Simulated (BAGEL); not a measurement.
# SiSe (SMILES [Si][Se]) at NEVPT2(10,8)/6-31G(d) (density fitting with cc-pvqz-jkfit, spherical functions)

What is the vertical electron affinity of SiSe at NEVPT2(10,8)/6-31G* (density fitting with cc-pvqz-jkfit, spherical functions)? 

Program for the calculation: BAGEL 1.2.2.

7 further runs of the same task are left out: 3 that didn't finish, 4 set aside as unsound or not needed.

### 1 The system as given

SiSe: 2 atoms, total charge 0, spin state singlet. SMILES: `[Si][Se]`. The coordinates come from a PBE0-D4/def2-TZVP relaxation.

Bond lengths: Si1–Se2 2.062 Å.

### 2 A single-point energy at NEVPT2(10,8)/6-31G(d) (density fitting with cc-pvqz-jkfit, spherical functions)

calc.json reads:

```json
{ "bagel" : [

{
  "title" : "molecule",
  "basis" : "6-31gs.json",
  "df_basis" : "cc-pvqz-jkfit",
  "angstrom" : true,
  "geometry" : [
    { "atom" : "Si", "xyz" : [       0.000000,       0.000000,       0.031440 ] },
    { "atom" : "Se", "xyz" : [       0.000000,       0.000000,       2.093090 ] }
  ]
},

{ "title" : "hf" },

{ "title" : "casscf", "nstate" : 1, "nact" : 8, "nclosed" : 19, "maxiter" : 200, "natocc" : true },

{ "title" : "nevpt2", "nstate" : 1, "nact" : 8, "nclosed" : 19, "maxiter" : 200, "natocc" : true, "ncore" : 14 },

{ "title" : "print", "file" : "orbitals.molden", "orbitals" : true }

]}
```

The basis set 6-31G* is read from a file made from the Basis Set Exchange's data (not shown).

Started as:

```
BAGEL_NUM_THREADS=1 BAGEL calc.json > calc.out
```

Standard output:

```text
* using 1 threads per process

  ===============================================================
  ===============================================================

  *** Geometry ***

  { "atom" : "Si", "xyz" : [      0.000000,      0.000000,      0.059413 ] },
  { "atom" : "Se", "xyz" : [      0.000000,      0.000000,      3.955367 ] },

  Number of auxiliary basis functions:      366

  Since a DF basis is specified, we compute 2- and 3-index integrals:
    o Being stored without compression. Storage requirement is 0.007 GB

  Number of basis functions:       50
  Number of electrons      :       48

    * METHOD: MOLECULE                             0.10

  *** RHF ***

  === Nuclear Repulsion ===
   122.1780381146

      * DIIS with orbital gradients will be used.

  === RHF iteration (6-31gs.json) ===
      0      -2688.39104122          0.01310186           0.02
      1      -2688.42229990          0.01201630           0.02
      2      -2688.46813588          0.00092446           0.02
      3      -2688.46872880          0.00037149           0.02
      4      -2688.46879808          0.00006030           0.02
      5      -2688.46880082          0.00002313           0.02
      6      -2688.46880147          0.00000528           0.02
      7      -2688.46880149          0.00000083           0.02
      8      -2688.46880149          0.00000021           0.02
      9      -2688.46880149          0.00000006           0.02
     10      -2688.46880149          0.00000001           0.02
    * SCF iteration converged.

    * Permanent dipole moment:
           (   -0.000000,    -0.000000,     0.856831) a.u.

    * METHOD: HF                                   0.31

  ---------------------------
      CASSCF calculation
  ---------------------------

    * nstate   :      1
    * nclosed  :     19
    * nact     :      8
    * nvirt    :     23
  === CASSCF iteration (6-31gs.json) ===

    * Using the second-order algorithm

      0  0     -2688.50789401     3.62e-03      0.03

      1  0     -2688.53396930     1.37e-03      0.12

      2  0     -2688.53752994     3.70e-04      0.12

      3  0     -2688.53819890     1.89e-04      0.12

      4  0     -2688.53843004     1.08e-04      0.12

      5  0     -2688.53850426     6.22e-05      0.12

      6  0     -2688.53852755     3.62e-05      0.12

      7  0     -2688.53853494     2.13e-05      0.12

      8  0     -2688.53853734     1.26e-05      0.12

      9  0     -2688.53853813     7.48e-06      0.11

     10  0     -2688.53853840     4.45e-06      0.12

     11  0     -2688.53853849     2.65e-06      0.12

     12  0     -2688.53853852     1.57e-06      0.12

     13  0     -2688.53853853     9.34e-07      0.12

     14  0     -2688.53853853     5.54e-07      0.13

     15  0     -2688.53853853     3.28e-07      0.12

     16  0     -2688.53853853     1.94e-07      0.13

     17  0     -2688.53853853     1.15e-07      0.12

     18  0     -2688.53853853     6.79e-08      0.12

     19  0     -2688.53853853     4.01e-08      0.12

     20  0     -2688.53853853     2.36e-08      0.11

     21  0     -2688.53853853     1.39e-08      0.11

     22  0     -2688.53853853     8.22e-09      0.11

    * Second-order optimization converged. *

     guess   0:   closed 11111...             open ........

  === FCI iteration ===

      0  0     -2688.46569589     4.91e-03      0.00
      1  0     -2688.52551968     2.41e-03      0.00
      2  0     -2688.53641861     9.46e-04      0.00
      3  0     -2688.53838125     2.55e-04      0.00
      4  0     -2688.53852295     8.40e-05      0.00
      5  0     -2688.53853665     2.93e-05      0.00
      6  0     -2688.53853833     9.58e-06      0.00
      7  0     -2688.53853851     3.49e-06      0.00
      8  0     -2688.53853853     1.11e-06      0.00
      9  0     -2688.53853853     2.93e-07      0.00
     10  0     -2688.53853853     7.36e-08      0.00
     11  0     -2688.53853853     1.92e-08      0.00
     12  0     -2688.53853853     5.19e-09      0.00
     13  0     -2688.53853853     1.42e-09      0.00
     14  0     -2688.53853853     4.41e-10      0.00
     15  0     -2688.53853853     1.19e-10      0.00
     16  0 *   -2688.53853853     2.86e-11      0.00

     * ci vector, state   0, <S^2> = -0.0000
       22222...    -0.9602377407
       2222.2..     0.1087890216
       222.2.2.     0.1087890216
       222abab.    -0.0740439530
       222baba.    -0.0740439530
       2.2222..     0.0669663107
       2.222.2.     0.0669663107
       22.22..2     0.0548527015

    * METHOD: CASSCF                               2.72

    * freezing 14 orbitals

  === DF-NEVPT2 calculation ===

    * 3-index integral transformation done
    * assembly done

      NEVPT2 correlation energy:   -0.2603397162      0.03

          (+0)     -0.1355923255
          (+0)'    -0.0030632096
          (+1)     -0.0025351155
          (+1)'    -0.0001802158
          (+2)     -0.0001070587
          (-1)     -0.0056478476
          (-1)'    -0.0568884828
          (-2)     -0.0563254608

      NEVPT2 total energy:       -2688.7988782487

    * METHOD: NEVPT2                               5.28

    * METHOD: PRINT                                0.00

  ===============================================================
```

Run time: 8.7 s. Hardware: 1 thread of Arm Neoverse V2, shared host; peak memory 0.52 GiB.

### 3 The doublet anion

calc.json reads:

```json
{ "bagel" : [

{
  "title" : "molecule",
  "basis" : "6-31gs.json",
  "df_basis" : "cc-pvqz-jkfit",
  "angstrom" : true,
  "geometry" : [
    { "atom" : "Si", "xyz" : [    0.000000,    0.000000,    0.031440 ] },
    { "atom" : "Se", "xyz" : [    0.000000,    0.000000,    2.093090 ] }
  ]
},
{ "title" : "hf" },
{ "title" : "casscf", "nstate" : 1, "nact" : 8, "nclosed" : 19, "charge" : -1, "nspin" : 1, "maxiter" : 200, "natocc" : true },
{
  "title" : "nevpt2",
  "nstate" : 1,
  "nact" : 8,
  "nclosed" : 19,
  "charge" : -1,
  "nspin" : 1,
  "maxiter" : 200,
  "natocc" : true,
  "ncore" : 14
},
{ "title" : "print", "file" : "orbitals.molden", "orbitals" : true }

]}
```

The basis set 6-31G* is read from a file made from the Basis Set Exchange's data (not shown).

Started as:

```
BAGEL_NUM_THREADS=1 BAGEL calc.json > calc.out
```

Standard output:

```text
* using 1 threads per process

  ===============================================================
  ===============================================================

  *** Geometry ***

  { "atom" : "Si", "xyz" : [      0.000000,      0.000000,      0.059413 ] },
  { "atom" : "Se", "xyz" : [      0.000000,      0.000000,      3.955367 ] },

  Number of auxiliary basis functions:      366

  Since a DF basis is specified, we compute 2- and 3-index integrals:
    o Being stored without compression. Storage requirement is 0.007 GB

  Number of basis functions:       50
  Number of electrons      :       48

    * METHOD: MOLECULE                             0.11

  *** RHF ***

  === Nuclear Repulsion ===
   122.1780381146

      * DIIS with orbital gradients will be used.

  === RHF iteration (6-31gs.json) ===
      0      -2688.39104122          0.01310186           0.02
      1      -2688.42229990          0.01201630           0.02
      2      -2688.46813588          0.00092446           0.02
      3      -2688.46872880          0.00037149           0.02
      4      -2688.46879808          0.00006030           0.02
      5      -2688.46880082          0.00002313           0.02
      6      -2688.46880147          0.00000528           0.02
      7      -2688.46880149          0.00000083           0.02
      8      -2688.46880149          0.00000021           0.02
      9      -2688.46880149          0.00000006           0.02
     10      -2688.46880149          0.00000001           0.02
    * SCF iteration converged.

    * Permanent dipole moment:
           (   -0.000000,    -0.000000,     0.856831) a.u.

    * METHOD: HF                                   0.36

  ---------------------------
      CASSCF calculation
  ---------------------------

    * nstate   :      1
    * nclosed  :     19
    * nact     :      8
    * nvirt    :     23
  === CASSCF iteration (6-31gs.json) ===

    * Using the second-order algorithm

      0  0     -2688.47915861     1.06e-02      0.03

      1  0     -2688.50409873     1.39e-03      0.15

      2  0     -2688.50722083     3.90e-04      0.13

      3  0     -2688.50776475     2.12e-04      0.14

      4  0     -2688.50808835     1.46e-04      0.13

      5  0     -2688.50827983     1.04e-04      0.11

      6  0     -2688.50838321     7.37e-05      0.11

      7  0     -2688.50843427     5.12e-05      0.12

      8  0     -2688.50845798     3.51e-05      0.12

      9  0     -2688.50846861     2.39e-05      0.12

     10  0     -2688.50847331     1.62e-05      0.12

     11  0     -2688.50847537     1.10e-05      0.12

     12  0     -2688.50847628     7.42e-06      0.12

     13  0     -2688.50847668     5.02e-06      0.12

     14  0     -2688.50847686     3.39e-06      0.12

     15  0     -2688.50847694     2.29e-06      0.12

     16  0     -2688.50847697     1.54e-06      0.13

     17  0     -2688.50847699     1.04e-06      0.12

     18  0     -2688.50847700     7.00e-07      0.14

     19  0     -2688.50847700     4.70e-07      0.14

     20  0     -2688.50847700     3.16e-07      0.14

     21  0     -2688.50847700     2.12e-07      0.14

     22  0     -2688.50847700     1.42e-07      0.14

     23  0     -2688.50847700     9.55e-08      0.14

     24  0     -2688.50847700     6.40e-08      0.14

     25  0     -2688.50847700     4.29e-08      0.15

     26  0     -2688.50847700     2.88e-08      0.13

     27  0     -2688.50847700     1.92e-08      0.13

     28  0     -2688.50847700     1.29e-08      0.13

     29  0     -2688.50847700     8.63e-09      0.13

    * Second-order optimization converged. *

     guess   0:   closed 11111...             open .....1..

  === FCI iteration ===

      0  0     -2688.46763946     5.09e-03      0.00
      1  0     -2688.50297031     2.05e-03      0.00
      2  0     -2688.50786655     6.51e-04      0.00
      3  0     -2688.50843499     1.66e-04      0.00
      4  0     -2688.50847400     4.68e-05      0.00
      5  0     -2688.50847679     1.23e-05      0.00
      6  0     -2688.50847699     3.37e-06      0.00
      7  0     -2688.50847700     1.08e-06      0.00
      8  0     -2688.50847700     3.38e-07      0.00
      9  0     -2688.50847700     1.01e-07      0.00
     10  0     -2688.50847700     2.74e-08      0.00
     11  0     -2688.50847700     6.58e-09      0.00
     12  0     -2688.50847700     1.63e-09      0.00
     13  0     -2688.50847700     4.09e-10      0.00
     14  0 *   -2688.50847700     9.72e-11      0.00

     * ci vector, state   0, <S^2> = 0.7500
       22222a..     0.9761615359
       2222.a2.     0.1086809407
       2.222a2.     0.0706647403
       22a2b2a.     0.0662793330
       222.2a.2     0.0601653353
       222abaab     0.0528790732
       222baaba     0.0518813219

    * METHOD: CASSCF                               3.83

    * freezing 14 orbitals

  === DF-NEVPT2 calculation ===

    * 3-index integral transformation done
    * assembly done

      NEVPT2 correlation energy:   -0.2783688011      0.03

          (+0)     -0.1356537462
          (+0)'    -0.0024938184
          (+1)     -0.0026169812
          (+1)'    -0.0000919860
          (+2)     -0.0000676487
          (-1)     -0.0068138030
          (-1)'    -0.0560974346
          (-2)     -0.0745333829

      NEVPT2 total energy:       -2688.7868458042

    * METHOD: NEVPT2                               5.03

    * METHOD: PRINT                                0.00

  ===============================================================
```

Wall time 9.6 s (1 thread of Arm Neoverse V2, shared host); peak memory 0.49 GiB.

### 4 What came out

Level: NEVPT2(10,8)/6-31G* (density fitting with cc-pvqz-jkfit, spherical functions), 14 core orbitals frozen.

```
                                         quantity           value
                       singlet SiSe: total energy  -2688.79888 Eh
                      doublet anion: total energy  -2688.78685 Eh
vertical electron affinity (to the doublet anion)       -0.327 eV
```

The anion lies 0.33 eV (31.6 kJ/mol) above the neutral: the electron isn't bound at this level, and such a value depends on the basis. Without diffuse functions anions come out too high.
